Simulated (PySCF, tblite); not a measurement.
# C5H6FNSi: geometry, infrared bands and NMR shifts

What infrared bands and NMR shifts should C5H6FNSi (`CC#C[Si@@H](C#N)CF`) show?

Programs: tblite 0.8.0 and PySCF 2.14.0, with density-fitted response routines of our own. Each step states its level of theory. These are calculated values for one molecule in the gas phase, unless marked as measured. Atoms count from 0, in the outputs and in this text.

### 1 Starting geometry

14 atoms, charge 0, multiplicity 1; geometry from: force field or distance geometry start.

Bonds of the start (Å): C0–C1 1.48, C1–C2 1.19, C2–Si3 1.90, Si3–C4 1.87, C4–N5 1.17, Si3–C6 1.86, C6–F7 1.37, C0–H8 1.09, C0–H9 1.09, C0–H10 1.09, Si3–H11 1.50, C6–H12 1.10, C6–H13 1.10.

### 2 Optimising the geometry with GFN2-xTB

What the job is given:

```
{"job": {"kind": "relax", "xc": "GFN2-xTB", "basis": "xTB"}, "charge": 0, "multiplicity": 1}
C      3.172000    -0.499500     0.215100
C      1.738700    -0.137400     0.165900
C      0.587600     0.146000     0.147800
Si    -1.255100     0.617400     0.087600
C     -1.559200     2.071100    -1.052900
N     -1.775600     2.956900    -1.785400
C     -2.306000    -0.812100    -0.462200
F     -2.203300    -1.833400     0.442300
H      3.450900    -1.074400    -0.670100
H      3.783300     0.400200     0.256800
H      3.384800    -1.104400     1.097300
H     -1.662700     1.002100     1.478300
H     -3.367100    -0.534000    -0.511300
H     -1.988900    -1.199100    -1.436300
```

On the command line:

```bash
OMP_NUM_THREADS=1 python probes_run.py task.json out
```

The driver reads the jobs from task.json and runs them one after another.

**Question.** This job is followed by: GFN2-xTB harmonic vibrations, gas phase; GIAO PBE0/pcSseg-1 NMR shielding, non-relativistic, gas phase. Predict these results of the whole session: strongest single infrared mode (GFN2-xTB); zero-point energy (GFN2-xTB); ¹³C shifts against TMS (PBE0/pcSseg-1); ¹H shifts against TMS (PBE0/pcSseg-1, means over atoms taken as alike); ²⁹Si shifts against TMS (PBE0/pcSseg-1); ¹⁵N shifts against NH3 (PBE0/pcSseg-1); ¹⁹F shifts against CFCl3 (PBE0/pcSseg-1).

The runs gave:

```
                                                              quantity                              value
                             strongest single infrared mode (GFN2-xTB)              2314 cm⁻¹, 320 km/mol
                                          zero-point energy (GFN2-xTB)                      57.7 kcal/mol
                                ¹³C shifts against TMS (PBE0/pcSseg-1)  122.0, 118.8, 80.7, 76.6, 6.0 ppm
¹H shifts against TMS (PBE0/pcSseg-1, means over atoms taken as alike)         5.16, 5.03, 4.90, 2.22 ppm
                               ²⁹Si shifts against TMS (PBE0/pcSseg-1)                          -79.2 ppm
                                ¹⁵N shifts against NH3 (PBE0/pcSseg-1)                          364.0 ppm
                              ¹⁹F shifts against CFCl3 (PBE0/pcSseg-1)                         -301.1 ppm
```

The optimisation took 52 steps and gained 0.223 eV; among the close pairs (by a distance rule), C2–Si3 changed most, from 1.903 to 1.837 Å. The lowest mode is imaginary (27i cm⁻¹), so the xTB geometry is not a minimum. The strongest single mode, at 2314 cm⁻¹, moves mainly C1 and C2. GFN2-xTB is a fitted tight-binding method: band positions and strengths are rough. Its intensities can rank the bands wrongly. The most deshielded carbon is C4 (nitrile carbon), at 122.0 ppm: this is the usual window of a C≡N carbon, which has no attached hydrogen. At PBE0/pcSseg-1: The largest span, 595 ppm, is at N5, where the paramagnetic term is -434 ppm.

Wall times with 14 atoms in the input: PBE0/pcSseg-1 NMR shielding in PySCF, 39 s, on one thread of Arm Neoverse N1. Time covers all that its run computed. The hosts were shared with other jobs.
